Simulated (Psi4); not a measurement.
**BSiH3ClO (SMILES [SiH3]O[B]Cl) at UB3LYP/6-31G(d) (Cartesian functions)**

What is the vertical ionisation energy of BSiH3ClO at UB3LYP/6-31G* (Cartesian functions)? 

The calculation is run with Psi4 1.11.

2 further runs of the same task are left out: 2 set aside as unsound or not needed.

## Step 1: The structure to begin with

BSiH3ClO: 7 atoms, total charge 0, spin state doublet. As SMILES, `[SiH3]O[B]Cl`. The coordinates come from a PBE0-D4/def2-TZVP relaxation. This is one conformer, not always the lowest.

Bond lengths: Si1–O2 1.667 Å, O2–B3 1.324 Å, B3–Cl4 1.747 Å, Si1–H5 1.480 Å, Si1–H6 1.482 Å, Si1–H7 1.480 Å. Angles: Si1–O2–B3 133.9°, O2–B3–Cl4 123.5°, O2–Si1–H5 107.1°, O2–Si1–H6 109.9°, O2–Si1–H7 107.2°, H5–Si1–H6 110.9°, H5–Si1–H7 110.6°, H6–Si1–H7 110.9°.

## Step 2: A single-point energy at UB3LYP/6-31G(d) (Cartesian functions)

job.json

```json
{
  "schema_name": "qcschema_input",
  "schema_version": 1,
  "molecule": {
    "schema_name": "qcschema_molecule",
    "schema_version": 2,
    "symbols": ["Si", "O", "B", "Cl", "H", "H", "H"],
    "geometry": [-1.08281307, 1.46529364, 0.70826935, 0.0848487, -1.22529842, -0.44144002, 2.37387396, -1.96928359, -1.12741061, 3.03301043, -4.98282985, -2.30376512, -2.27012799, 0.86322689, 3.16736996, 0.97434279, 3.33839017, 1.02271978, -2.99767255, 2.38181081, -1.11191485],
    "molecular_charge": 0,
    "molecular_multiplicity": 2,
    "fix_symmetry": "c1",
    "fix_com": true,
    "fix_orientation": true
  },
  "driver": "energy",
  "model": {
    "method": "b3lyp",
    "basis": "6-31G*"
  },
  "keywords": {
    "reference": "uks",
    "puream": false,
    "e_convergence": 1e-09,
    "d_convergence": 1e-08,
    "scf_type": "pk",
    "dft_radial_points": 99,
    "dft_spherical_points": 590,
    "maxiter": 100,
    "scf_properties": ["DIPOLE", "MAYER_INDICES", "WIBERG_LOWDIN_INDICES"]
  }
}
```

Run with:

```sh
psi4 --qcschema job.json -n 1 --memory 2200MB
```

stdout:

```text
[...]
  Running in c1 symmetry.
[...]
  Nuclear repulsion =  174.532066936539934
[...]
  Multiplicity = 2
[...]
  Nalpha       = 24
  Nbeta        = 23
[...]
    Number of basis functions: 74
[...]
   @UKS iter   1:  -851.45884275464198   -2.89200e-01   8.50393e-03 DIIS/ADIIS
[...]
   @UKS iter  12:  -851.61583085356540   -8.07177e-12   8.63639e-09 DIIS
[...]
   @S^2 Observed:                7.519057441E-01
[...]
    Orbital Energies [Eh]
    ---------------------
    Alpha Occupied:
       1A   -101.545323     2A    -66.177811     3A    -19.195344
       4A     -9.463780     5A     -7.225545     6A     -7.219549
       7A     -7.218494     8A     -6.843047     9A     -5.326659
      10A     -3.687259    11A     -3.683969    12A     -3.683906
      13A     -1.051073    14A     -0.840771    15A     -0.615755
      16A     -0.502446    17A     -0.455943    18A     -0.435262
      19A     -0.434834    20A     -0.361679    21A     -0.360956
      22A     -0.331849    23A     -0.330485    24A     -0.200678
    Alpha Virtual:
      25A     -0.017551    26A     -0.000729    27A      0.065227
[...]
  @UKS Final Energy:  -851.61583085356540
   => Energetics <=
    Nuclear Repulsion Energy =            174.5320669365399340
    One-Electron Energy =               -1521.9797722283283292
    Two-Electron Energy =                 546.6237581242561419
    DFT Exchange-Correlation Energy =     -50.7918836860330529
    Empirical Dispersion Energy =           0.0000000000000000
    VV10 Nonlocal Energy =                  0.0000000000000000
    Total Energy =                       -851.6158308535653987
[...]
 Multipole Moments:
 ------------------------------------------------------------------------------------
     Multipole            Electronic (a.u.)      Nuclear  (a.u.)        Total (a.u.)
 ------------------------------------------------------------------------------------
 L = 1.  Multiply by 2.5417464519 to convert [e a0] to [Debye]
 Dipole X            :        -45.1045968           44.6564960           -0.4481008
 Dipole Y            :         78.0092753          -77.2593739            0.7499014
 Dipole Z            :         35.6827476          -35.3386345            0.3441132
 Magnitude           :                                                    0.9389145
[...]
```

The result, in JSON:

```text
{
 "driver": "energy",
 "model": {
  "method": "b3lyp",
  "basis": "6-31G*"
 },
 "success": true,
 "return_result": -851.6158308535654,
 "properties": {
  "calcinfo_nbasis": 74,
  "calcinfo_nmo": 74,
  "calcinfo_nalpha": 24,
  "calcinfo_nbeta": 23,
  "calcinfo_natom": 7,
  "nuclear_repulsion_energy": 174.53206693653993,
  "return_energy": -851.6158308535654,
  "scf_one_electron_energy": -1521.9797722283283,
  "scf_two_electron_energy": 546.6237581242561,
  "scf_xc_energy": -50.79188368603305,
  "scf_dipole_moment": [-0.44810084903797076, 0.749901401926266, 0.34411318704954397],
  "scf_total_energy": -851.6158308535654,
  "scf_iterations": 12
 }
}
```

It took 26 s on 1 thread of Intel Xeon Platinum 8259CL at 2.50GHz (Skylake/Cascade Lake), shared host; peak memory 0.95 GiB.

## Step 3: The singlet cation: energy and forces at B3LYP/6-31G(d) (Cartesian functions)

calc.inp

```
memory 2.2 GB

molecule molecule1 {
  1 1
  Si    -1.08281307     1.46529364     0.70826935
  O      0.08484870    -1.22529842    -0.44144002
  B      2.37387396    -1.96928359    -1.12741061
  Cl     3.03301043    -4.98282985    -2.30376512
  H     -2.27012799     0.86322689     3.16736996
  H      0.97434279     3.33839017     1.02271978
  H     -2.99767255     2.38181081    -1.11191485
  units bohr
  symmetry c1
}

set basis 6-31G*
set puream false
set e_convergence 1e-09
set d_convergence 1e-08
set scf_type pk
set dft_radial_points 99
set dft_spherical_points 590

gradient('b3lyp')
```

Run with:

```sh
psi4 -n 1 calc.inp calc.out
```

calc.out:

```text
[...]
  Running in c1 symmetry.
[...]
  Nuclear repulsion =  174.532066936539962
[...]
  Multiplicity = 1
[...]
  Nalpha       = 23
  Nbeta        = 23
[...]
    Number of basis functions: 74
[...]
   @RKS iter   1:  -851.14898644579000    2.06559e-02   8.32615e-03 ADIIS/DIIS
[...]
   @RKS iter  12:  -851.31424495108752   -5.68434e-13   2.05486e-09 DIIS
[...]
    Orbital Energies [Eh]
    ---------------------
    Doubly Occupied:
       1A   -101.824627     2A    -66.351332     3A    -19.470908
       4A     -9.739395     5A     -7.503059     6A     -7.493919
       7A     -7.493465     8A     -7.182602     9A     -5.502836
      10A     -3.864987    11A     -3.859054    12A     -3.858620
      13A     -1.313101    14A     -1.101440    15A     -0.855513
      16A     -0.714266    17A     -0.709430    18A     -0.682663
      19A     -0.657516    20A     -0.587664    21A     -0.580664
      22A     -0.532075    23A     -0.523061
[...]
  @RKS Final Energy:  -851.31424495108752
   => Energetics <=
    Nuclear Repulsion Energy =            174.5320669365399624
    One-Electron Energy =               -1510.8811512082652371
    Two-Electron Energy =                 535.5336946418040043
    DFT Exchange-Correlation Energy =     -50.4988553211661184
    Empirical Dispersion Energy =           0.0000000000000000
    VV10 Nonlocal Energy =                  0.0000000000000000
    Total Energy =                       -851.3142449510875167
[...]
 Multipole Moments:
 ------------------------------------------------------------------------------------
     Multipole            Electronic (a.u.)      Nuclear  (a.u.)        Total (a.u.)
 ------------------------------------------------------------------------------------
 L = 1.  Multiply by 2.5417464519 to convert [e a0] to [Debye]
 Dipole X            :          5.9574881           -5.3556156            0.6018725
 Dipole Y            :         -7.0872083            7.6142246            0.5270162
 Dipole Z            :         -3.5726939            3.6447657            0.0720718
 Magnitude           :                                                    0.8032378
[...]
  -Total Gradient:
     Atom            X                  Y                   Z
    ------   -----------------  -----------------  -----------------
       1        0.040697517859    -0.061025707595    -0.028790759094
       2       -0.099959659865     0.018738913429     0.025088261093
       3        0.090344885092     0.073694747378     0.008937990519
       4       -0.021092331705    -0.045587355128    -0.012030029971
       5       -0.003444969474     0.003959029846     0.002641039075
       6       -0.002915380551     0.005835033845     0.002581726054
       7       -0.003641367832     0.004387884173     0.001575330151
[...]
```

It took 20 s on 1 thread of Intel Xeon Platinum 8259CL at 2.50GHz (Skylake/Cascade Lake), shared host; peak memory 0.94 GiB.

## Step 4: Outcome

Level: UB3LYP/6-31G* (Cartesian functions).

| quantity | value |
| --- | --- |
| doublet BSiH3ClO: total energy | -851.61583 Eh |
| doublet BSiH3ClO: dipole moment | 2.39 D |
| doublet BSiH3ClO: HOMO energy (highest over α and β) | -5.46 eV |
| doublet BSiH3ClO: LUMO energy (lowest over α and β) | -1.63 eV |
| doublet BSiH3ClO: ⟨S²⟩ | 0.752 |
| singlet cation: total energy | -851.31424 Eh |
| singlet cation: HOMO energy | -14.23 eV |
| singlet cation: LUMO energy | -10.72 eV |
| singlet cation: HOMO–LUMO gap | 3.51 eV |
| singlet cation: largest force on an atom | 6.013 eV/Å |
| vertical ionisation energy (to the singlet cation) | 8.207 eV |

**Reading.** Removing an electron at fixed nuclei costs 8.21 eV (189 kcal/mol). Only the singlet of the ionised species was computed; a triplet could lie lower.
